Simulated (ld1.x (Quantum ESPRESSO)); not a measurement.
**P: generating and testing a TM potential**

Task: generate the file, and judge it by its errors in other configurations, its logarithmic derivatives, its ghosts and its cutoff.

Program: ld1.x (Quantum ESPRESSO) 7.5. Reference atom: PBEsol, scalar-relativistic, spherical and spin-unpolarised. All values are calculated.

## Step 1: Starting point

The settings as typed:

- element: phosphorus (P, Z = 15)
- type: norm-conserving Troullier–Martins (Kleinman–Bylander form)
- frozen core: [Ne]
- valence charge: 5
- reference configuration: 3s2 3p3
- partial waves: 3p (bound): rc 1.55 bohr; 3d channel at 0.15 Ry: rc 1.55 bohr; 3s (bound): rc 1.10 bohr
- local potential: the s channel
- core correction: not asked for

The outer shells as boxes (Hund's rule for the drawing; the calculation is spin-unpolarised):

```
[Ne] core
3s [↑↓]
3p [↑ ][↑ ][↑ ]
```

An earlier all-electron run gives the scale for the radii.

All-electron outer shells of the reference configuration (PBEsol, scalar-relativistic, ld1.x):

```
shell  level (eV)  outermost node (bohr)  outermost maximum (bohr)
   2s     -173.57                   0.14                      0.42
   2p     -124.33                      –                      0.36
   3s      -13.92                   0.66                      1.58
   3p       -5.48                   0.64                      1.83
```

## Step 2: Generation

P.in reads:

```
 &input
   title='P', zed=15., rel=1, dft='PBESOL', iswitch=3,
   config='[Ne] 3s2 3p3 3d-2',
   nld=3, rlderiv=1.70, eminld=-3.0, emaxld=5.0, deld=0.02
 /
 &inputp
   pseudotype=2, tm=.true., lloc=0,
   nlcc=.false.,
   file_pseudopw='P.UPF', file_wfcaegen='ae.wfc', file_wfcncgen='nc.wfc', file_beta='beta', file_chi='chi'
 /
3
3P  2  1   3.00   0.00  1.55  1.55  0.0
3D  3  2  -2.00   0.15  1.55  1.55  0.0
3S  1  0   2.00   0.00  1.10  1.10  0.0
 &test
   configts(1)='3s2 3p3'
 /
```

Launch:

```bash
$ ld1.x < P.in > P.out
```

What the program wrote to P.out (without the banner and most projector matrices):

```text
     Program LD1 v.7.5
     --------------------------- All-electron run ----------------------------

     P
     scalar relativistic calculation

     atomic number is 15.00
     dft =PBESOL   lsd =0 sic =0 latt =0  beta=0.20 tr2=1.0E-14
     Exchange-correlation= PBESOL
                           (   1   4  10   8   0   0   0)
     mesh =1147 r(mesh) = 101.18493 a.u. xmin = -7.00 dx = 0.01250
     1 Ry =  13.60569312 eV, c = 137.03599908

     n l     nl                  e(Ry)          e(Ha)          e(eV)
     1 0     1S 1( 2.00)      -152.8972       -76.4486     -2080.2726
     2 0     2S 1( 2.00)       -12.7571        -6.3785      -173.5690
     2 1     2P 1( 6.00)        -9.1382        -4.5691      -124.3309
     3 0     3S 1( 2.00)        -1.0229        -0.5114       -13.9170
     3 1     3P 1( 3.00)        -0.4027        -0.2014        -5.4796

     final scf error:  1.2E-15 reached in  22 iterations

     Etot =    -682.627528 Ry,    -341.313764 Ha,   -9287.620662 eV

     Ekin =     684.620664 Ry,     342.310332 Ha,    9314.738661 eV
     Encl =   -1629.358797 Ry,    -814.679399 Ha,  -22168.555779 eV
     Eh   =     306.879675 Ry,     153.439837 Ha,    4175.310678 eV
     Exc  =     -44.769070 Ry,     -22.384535 Ha,    -609.114222 eV

     normalization and overlap integrals

     s(1S/1S) =  1.000000  <r> =   0.1037  <r2> =    0.0145  r(max) =   0.0675
     s(2S/2S) =  1.000000  <r> =   0.5205  <r2> =    0.3231  r(max) =   0.4187
     s(2P/2P) =  1.000000  <r> =   0.4857  <r2> =    0.2962  r(max) =   0.3559
     s(3S/3S) =  1.000000  <r> =   1.8976  <r2> =    4.1944  r(max) =   1.5753
     s(3P/3P) =  1.000000  <r> =   2.3706  <r2> =    6.7667  r(max) =   1.8302

     ------------------------ End of All-electron run ------------------------

     --------------------- Generating NC pseudopotential ---------------------

      Generating local pot.: lloc=0, matching radius rcloc =   1.1000

      Wfc   3P  rcut= 1.556  Using Troullier-Martins method

      Wfc   3D  rcut= 1.556  Using Troullier-Martins method

     ------------------- End of pseudopotential generation -------------------

     [... the all-electron block is printed once more ...]


     Computing logarithmic derivative in   1.70868
     Computing logarithmic derivative in   1.70868
     Computing the partial wave expansion
       no projector for channel:   0
     R is outside the sphere for l=    1 j= 0.00
     R is outside the sphere for l=    2 j= 0.00

     ---------------------- Testing the pseudopotential ----------------------

     P
     scalar relativistic calculation

     atomic number is 15.00   valence charge is  5.00
     dft =PBESOL   lsd =0 sic =0 latt =0  beta=0.20 tr2=1.0E-14
     mesh =1147 r(mesh) = 101.18493 xmin = -7.00 dx = 0.01250

     n l     nl             e AE (Ry)        e PS (Ry)    De AE-PS (Ry)
     1 0     3S   1( 2.00)       -1.02288       -1.02287       -0.00001
     2 1     3P   1( 3.00)       -0.40274       -0.40274       -0.00000

     eps = 9.8E-15  iter = 68

     Etot =    -682.627528 Ry,    -341.313764 Ha,   -9287.620662 eV
     Etotps =   -12.786300 Ry,      -6.393150 Ha,    -173.966478 eV

     Ekin =       4.752418 Ry,       2.376209 Ha,      64.659935 eV
     Encl =     -24.434654 Ry,     -12.217327 Ha,    -332.450408 eV
     Ehrt =      10.403341 Ry,       5.201670 Ha,     141.544661 eV
     Ecxc =      -2.903781 Ry,      -1.451891 Ha,     -39.507957 eV
     Epseu=      -0.603623 Ry,      -0.301812 Ha,      -8.212710 eV

     ---------------------- End of pseudopotential test ----------------------
```

Run time: 1.5 s. Hardware: 1 thread of Neoverse-V1, shared host. This counts the later configuration tests of the new file too.

All-electron and pseudo partial waves u(r) = r·R(r), from the program's wave files:

```tsv
r (bohr)	3p AE	3p PS	3s AE	3s PS
0.078	-0.0932	0.0035	0.1719	0.0741
0.155	-0.2147	0.0136	-0.0538	0.1394
0.232	-0.2841	0.0302	-0.2607	0.1903
0.310	-0.2953	0.0531	-0.3636	0.2236
0.388	-0.2604	0.0816	-0.3663	0.2396
0.465	-0.1961	0.1146	-0.2996	0.2439
0.542	-0.1149	0.1517	-0.1914	0.2450
0.620	-0.0246	0.1926	-0.0611	0.2510
0.698	0.0673	0.2360	0.0746	0.2695
0.775	0.1552	0.2807	0.2042	0.3057
0.852	0.2377	0.3263	0.3235	0.3628
0.930	0.3143	0.3729	0.4306	0.4394
1.008	0.3830	0.4190	0.5227	0.5233
1.085	0.4432	0.4633	0.5989	0.5989
1.162	0.4956	0.5054	0.6608	0.6608
1.240	0.5410	0.5449	0.7098	0.7098
1.318	0.5789	0.5801	0.7461	0.7461
1.395	0.6095	0.6097	0.7707	0.7707
1.472	0.6337	0.6337	0.7853	0.7853
1.550	0.6524	0.6524	0.7915	0.7915
1.628	0.6657	0.6657	0.7901	0.7901
1.705	0.6741	0.6741	0.7826	0.7826
1.782	0.6785	0.6785	0.7700	0.7700
1.860	0.6792	0.6792	0.7529	0.7529
1.938	0.6767	0.6767	0.7325	0.7325
2.015	0.6714	0.6714	0.7097	0.7097
```

## Step 3: Testing the new file in other configurations

P.test.in reads:

```
 &input
   title='P', zed=15., rel=1, dft='PBESOL', iswitch=2,
   config='[Ne] 3s2 3p3 3d-2'
 /
 &test
   file_pseudo='P.UPF', nconf=8,
   configts(1)='3s2 3p3',
   configts(2)='3s2 3p2',
   configts(3)='3s2 3p1',
   configts(4)='3s2 3p0',
   configts(5)='3s0 3p5',
   configts(6)='3s2 3p3.3',
   configts(7)='3s1 3p4',
   configts(8)='3s1 3p3'
 /
```

Launch:

```bash
$ ld1.x < P.test.in > P.test.out
```

P.test.out, the pseudopotential blocks:

```text
     ---------------------- Testing the pseudopotential ----------------------

     P
     scalar relativistic calculation

     atomic number is 15.00   valence charge is  5.00
     dft =PBESOL   lsd =0 sic =0 latt =0  beta=0.20 tr2=1.0E-14
     mesh =1147 r(mesh) = 101.18493 xmin = -7.00 dx = 0.01250

     n l     nl             e AE (Ry)        e PS (Ry)    De AE-PS (Ry)
     1 0     3S   1( 2.00)       -1.02288       -1.02287       -0.00001
     2 1     3P   1( 3.00)       -0.40274       -0.40274       -0.00000

     eps = 3.4E-15  iter = 71

     Etot =    -682.627529 Ry,    -341.313765 Ha,   -9287.620682 eV
     Etotps =   -12.786300 Ry,      -6.393150 Ha,    -173.966478 eV

     Ekin =       4.752418 Ry,       2.376209 Ha,      64.659935 eV
     Encl =     -24.434654 Ry,     -12.217327 Ha,    -332.450408 eV
     Ehrt =      10.403341 Ry,       5.201670 Ha,     141.544661 eV
     Ecxc =      -2.903781 Ry,      -1.451891 Ha,     -39.507957 eV
     Epseu=      -0.603623 Ry,      -0.301812 Ha,      -8.212710 eV

     ---------------------- End of pseudopotential test ----------------------

     ---------------------- Testing the pseudopotential ----------------------

     P
     scalar relativistic calculation

     atomic number is 15.00   valence charge is  5.00
     dft =PBESOL   lsd =0 sic =0 latt =0  beta=0.20 tr2=1.0E-14
     mesh =1147 r(mesh) = 101.18493 xmin = -7.00 dx = 0.01250

     n l     nl             e AE (Ry)        e PS (Ry)    De AE-PS (Ry)
     1 0     3S   1( 2.00)       -1.70722       -1.70626       -0.00096
     2 1     3P   1( 2.00)       -1.04225       -1.04108       -0.00117

     eps = 4.9E-15  iter = 88

     Etot =    -681.914725 Ry,    -340.957363 Ha,   -9277.922487 eV
     Etotps =   -12.073901 Ry,      -6.036951 Ha,    -164.273795 eV
     dEtot_ae =       0.712804 Ry
     dEtot_ps =       0.712399 Ry,   Delta E=       0.000405 Ry

     Ekin =       4.235132 Ry,       2.117566 Ha,      57.621900 eV
     Encl =     -20.704188 Ry,     -10.352094 Ha,    -281.694828 eV
     Ehrt =       7.287570 Ry,       3.643785 Ha,      99.152443 eV
     Ecxc =      -2.375191 Ry,      -1.187595 Ha,     -32.316114 eV
     Epseu=      -0.517224 Ry,      -0.258612 Ha,      -7.037196 eV

     ---------------------- End of pseudopotential test ----------------------

     ---------------------- Testing the pseudopotential ----------------------

     P
     scalar relativistic calculation

     atomic number is 15.00   valence charge is  5.00
     dft =PBESOL   lsd =0 sic =0 latt =0  beta=0.20 tr2=1.0E-14
     mesh =1147 r(mesh) = 101.18493 xmin = -7.00 dx = 0.01250

     n l     nl             e AE (Ry)        e PS (Ry)    De AE-PS (Ry)
     1 0     3S   1( 2.00)       -2.49135       -2.48793       -0.00342
     2 1     3P   1( 1.00)       -1.78162       -1.77686       -0.00476

     eps = 7.1E-15  iter = 29

     Etot =    -680.510043 Ry,    -340.255022 Ha,   -9258.810817 eV
     Etotps =   -10.671829 Ry,      -5.335914 Ha,    -145.197629 eV
     dEtot_ae =       2.117486 Ry
     dEtot_ps =       2.114471 Ry,   Delta E=       0.003015 Ry

     Ekin =       3.362187 Ry,       1.681093 Ha,      45.744883 eV
     Encl =     -16.376150 Ry,      -8.188075 Ha,    -222.808865 eV
     Ehrt =       4.443138 Ry,       2.221569 Ha,      60.451965 eV
     Ecxc =      -1.772183 Ry,      -0.886091 Ha,     -24.111774 eV
     Epseu=      -0.328821 Ry,      -0.164411 Ha,      -4.473838 eV

     ---------------------- End of pseudopotential test ----------------------

     ---------------------- Testing the pseudopotential ----------------------

     P
     scalar relativistic calculation

     atomic number is 15.00   valence charge is  5.00
     dft =PBESOL   lsd =0 sic =0 latt =0  beta=0.20 tr2=1.0E-14
     mesh =1147 r(mesh) = 101.18493 xmin = -7.00 dx = 0.01250

     n l     nl             e AE (Ry)        e PS (Ry)    De AE-PS (Ry)
     1 0     3S   1( 2.00)       -3.34810       -3.33956       -0.00853  !
     2 1     3P   1( 0.00)       -2.59566       -2.58216       -0.01350  !

     eps = 8.1E-15  iter = 72

     Etot =    -678.326721 Ry,    -339.163360 Ha,   -9229.105201 eV
     Etotps =    -8.496891 Ry,      -4.248446 Ha,    -115.606094 eV
     dEtot_ae =       4.300809 Ry
     dEtot_ps =       4.289409 Ry,   Delta E=       0.011399 Ry

     Ekin =       2.136235 Ry,       1.068117 Ha,      29.064957 eV
     Encl =     -11.638453 Ry,      -5.819227 Ha,    -158.349221 eV
     Ehrt =       2.151372 Ry,       1.075686 Ha,      29.270913 eV
     Ecxc =      -1.146045 Ry,      -0.573023 Ha,     -15.592741 eV

     ---------------------- End of pseudopotential test ----------------------

     ---------------------- Testing the pseudopotential ----------------------

     P
     scalar relativistic calculation

     atomic number is 15.00   valence charge is  5.00
     dft =PBESOL   lsd =0 sic =0 latt =0  beta=0.20 tr2=1.0E-14
     mesh =1147 r(mesh) = 101.18493 xmin = -7.00 dx = 0.01250

     n l     nl             e AE (Ry)        e PS (Ry)    De AE-PS (Ry)
     1 0     3S   1( 0.00)       -1.12217       -1.11228       -0.00989  !
     2 1     3P   1( 5.00)       -0.48235       -0.48177       -0.00059

     eps = 8.0E-17  iter =  9

     Etot =    -681.366871 Ry,    -340.683435 Ha,   -9270.468547 eV
     Etotps =   -11.531954 Ry,      -5.765977 Ha,    -156.900231 eV
     dEtot_ae =       1.260659 Ry
     dEtot_ps =       1.254346 Ry,   Delta E=       0.006313 Ry

     Ekin =       5.702107 Ry,       2.851053 Ha,      77.581111 eV
     Encl =     -23.222111 Ry,     -11.611056 Ha,    -315.952917 eV
     Ehrt =       9.960252 Ry,       4.980126 Ha,     135.516133 eV
     Ecxc =      -2.790052 Ry,      -1.395026 Ha,     -37.960590 eV
     Epseu=      -1.182150 Ry,      -0.591075 Ha,     -16.083969 eV

     ---------------------- End of pseudopotential test ----------------------

     ---------------------- Testing the pseudopotential ----------------------

     P
     scalar relativistic calculation

     atomic number is 15.00   valence charge is  5.00
     dft =PBESOL   lsd =0 sic =0 latt =0  beta=0.20 tr2=1.0E-14
     mesh =1147 r(mesh) = 101.18493 xmin = -7.00 dx = 0.01250

     n l     nl             e AE (Ry)        e PS (Ry)    De AE-PS (Ry)
     1 0     3S   1( 2.00)       -0.84353       -0.84361        0.00008
     2 1     3P   1( 3.30)       -0.23614       -0.23623        0.00008

     eps = 7.4E-15  iter = 24

     Etot =    -682.723009 Ry,    -341.361504 Ha,   -9288.919748 eV
     Etotps =   -12.881803 Ry,      -6.440902 Ha,    -175.265863 eV
     dEtot_ae =      -0.095480 Ry
     dEtot_ps =      -0.095503 Ry,   Delta E=       0.000023 Ry

     Ekin =       4.837991 Ry,       2.418995 Ha,      65.824220 eV
     Encl =     -25.394807 Ry,     -12.697403 Ha,    -345.513950 eV
     Ehrt =      11.327601 Ry,       5.663801 Ha,     154.119864 eV
     Ecxc =      -3.037990 Ry,      -1.518995 Ha,     -41.333964 eV
     Epseu=      -0.614598 Ry,      -0.307299 Ha,      -8.362032 eV

     ---------------------- End of pseudopotential test ----------------------

     ---------------------- Testing the pseudopotential ----------------------

     P
     scalar relativistic calculation

     atomic number is 15.00   valence charge is  5.00
     dft =PBESOL   lsd =0 sic =0 latt =0  beta=0.20 tr2=1.0E-14
     mesh =1147 r(mesh) = 101.18493 xmin = -7.00 dx = 0.01250

     n l     nl             e AE (Ry)        e PS (Ry)    De AE-PS (Ry)
     1 0     3S   1( 1.00)       -1.07477       -1.07243       -0.00234
     2 1     3P   1( 4.00)       -0.44425       -0.44415       -0.00010

     eps = 7.6E-15  iter = 48

     Etot =    -682.002110 Ry,    -341.001055 Ha,   -9279.111418 eV
     Etotps =   -12.161876 Ry,      -6.080938 Ha,    -165.470754 eV
     dEtot_ae =       0.625419 Ry
     dEtot_ps =       0.624424 Ry,   Delta E=       0.000995 Ry

     Ekin =       5.209086 Ry,       2.604543 Ha,      70.873219 eV
     Encl =     -23.819216 Ry,     -11.909608 Ha,    -324.076940 eV
     Ehrt =      10.165501 Ry,       5.082751 Ha,     138.308692 eV
     Ecxc =      -2.839487 Ry,      -1.419743 Ha,     -38.633184 eV
     Epseu=      -0.877761 Ry,      -0.438880 Ha,     -11.942541 eV

     ---------------------- End of pseudopotential test ----------------------

     ---------------------- Testing the pseudopotential ----------------------

     P
     scalar relativistic calculation

     atomic number is 15.00   valence charge is  5.00
     dft =PBESOL   lsd =0 sic =0 latt =0  beta=0.20 tr2=1.0E-14
     mesh =1147 r(mesh) = 101.18493 xmin = -7.00 dx = 0.01250

     n l     nl             e AE (Ry)        e PS (Ry)    De AE-PS (Ry)
     1 0     3S   1( 1.00)       -1.75782       -1.75452       -0.00330
     2 1     3P   1( 3.00)       -1.08595       -1.08506       -0.00088

     eps = 5.5E-15  iter = 38

     Etot =    -681.246262 Ry,    -340.623131 Ha,   -9268.827582 eV
     Etotps =   -11.406392 Ry,      -5.703196 Ha,    -155.191865 eV
     dEtot_ae =       1.381267 Ry
     dEtot_ps =       1.379909 Ry,   Delta E=       0.001359 Ry

     Ekin =       4.728052 Ry,       2.364026 Ha,      64.328430 eV
     Encl =     -20.080734 Ry,     -10.040367 Ha,    -273.212305 eV
     Ehrt =       7.086886 Ry,       3.543443 Ha,      96.421995 eV
     Ecxc =      -2.310262 Ry,      -1.155131 Ha,     -31.432714 eV
     Epseu=      -0.830334 Ry,      -0.415167 Ha,     -11.297271 eV

     ---------------------- End of pseudopotential test ----------------------
```

Energies count from the reference configuration 3s2 3p3; the error is all-electron less pseudo.

| valence configuration | charge | ΔE all-electron (eV) | error AE − PS (meV) |
| --- | --- | --- | --- |
| 3s2 3p2 | +1 | 9.698 | +5.5 |
| 3s2 3p1 | +2 | 28.810 | +41 |
| 3s2 3p0 | +3 | 58.515 | +155 |
| 3s0 3p5 | 0 | 17.152 | +86 |
| 3s2 3p3.3 | -0.3 | -1.299 | +0.3 |
| 3s1 3p4 | 0 | 8.509 | +14 |
| 3s1 3p3 | +1 | 18.793 | +18 |

## Step 4: Does it scatter like the atom?

Taken from the files of the generation run. The phase is arctan(r·u′/u) with u = r·R, unwrapped, with energies in Ry. A pole is an energy at which the radial function vanishes at the test radius. The pseudo phase is shifted by a multiple of π to meet the all-electron one at the reference energy. Levels narrower than the energy grid can be missing from the poles. The last column is the largest difference on the grid between −1 and +1 Ry.

```tsv
channel	radius (bohr)	reference (Ry)	poles AE	poles PS	window around the reference with phases within 0.05 rad (Ry)	largest difference near zero (rad)
s	1.71	-1.02	3.26	2.32	below 1.9	0.024
p	1.71	-0.40	4.29	3.51	below 3.3	0.019
d	1.71	0.15	4.70	4.84	the whole range	0.001
```

Phases (rad) along the scan:

```tsv
E (Ry)	s AE	s PS	p AE	p PS
-3.00	0.997	0.989	1.145	1.139
-2.52	0.871	0.862	1.090	1.083
-2.04	0.664	0.657	1.012	1.006
-1.56	0.314	0.310	0.896	0.891
-1.08	-0.205	-0.205	0.711	0.707
-0.60	-0.699	-0.702	0.398	0.397
-0.12	-1.016	-1.026	-0.088	-0.089
0.36	-1.203	-1.220	-0.602	-0.613
0.84	-1.321	-1.344	-0.956	-0.975
1.32	-1.400	-1.433	-1.165	-1.190
1.80	-1.458	-1.503	-1.296	-1.325
2.28	-1.503	-1.565	-1.383	-1.418
2.76	-1.539	-1.631	-1.446	-1.487
3.24	-1.569	-1.714	-1.494	-1.543
3.72	-1.596	-1.865	-1.533	-1.592
4.20	-1.621	-2.357	-1.565	-1.639
4.68	-1.644	-3.913	-1.594	-1.687
```

## Step 5: Cutoff and ghost test in a Bessel basis

This step uses the generator's waves and projectors in a separate script. Basis: spherical Bessel functions vanishing at 20 bohr, q² up to the cutoff; potential fixed at the reference.

All-electron valence levels (Ry): 3p -0.4027, 3s -1.0229. The lowest levels of each channel (Ry) by cutoff; the last column sums, over occupied levels, occupation times the distance from the level at 400 Ry. A positive value at high cutoff is not a bound level.

```tsv
cutoff (Ry)	p #1	d #1	s #1	f #1	Σ f·Δε (mRy)
8	-0.3991	0.0654	-0.8566	0.1146	343.4
15	-0.4021	0.0653	-0.9148	0.1146	217.9
30	-0.4025	0.0651	-0.9335	0.1146	179.4
45	-0.4027	0.0650	-0.9902	0.1146	65.4
70	-0.4027	0.0650	-1.0198	0.1146	6.1
100	-0.4027	0.0650	-1.0209	0.1146	3.9
160	-0.4027	0.0650	-1.0221	0.1146	1.4
180	-0.4027	0.0650	-1.0224	0.1146	0.9
230	-0.4027	0.0650	-1.0226	0.1146	0.5
400	-0.4027	0.0650	-1.0228	0.1146	0.0
```

The sum stays within 10 mRy from 70 Ry and within 1 mRy from 180 Ry. The sum leaves out empty levels, which can need more. Ghost test: no level below the all-electron spectrum of its channel (p, d, s, f tested).

## Step 6: Results

| quantity | value |
| --- | --- |
| cutoffs for 10 and 1 mRy, occupied levels | 70 Ry and 180 Ry |
| bound ghosts | none found |
| largest test error (AE − PS) | +155 meV, for 3s2 3p0 |
| largest phase difference near zero energy, channels read | 0.024 rad |

**Reading.** By total energies transferability is fair for so large an energy: the largest error is 155 meV on 58.5 eV, for 3s2 3p0. That test lies far up in energy; among those under 40 eV, nearer to bonding, the largest error is 86 meV. It counts as of middling hardness, with 70 Ry needed at the looser tolerance. The tighter tolerance needs 180 Ry, and converged work needs a cutoff nearer that. The slowest occupied level is 3s: taken alone it needs 120 Ry to come within 1 mRy, against 12 Ry for 3p. The Bessel-basis test finds no level below the valence levels. Near zero energy the phases of the channels with partial waves agree within 0.024 rad.
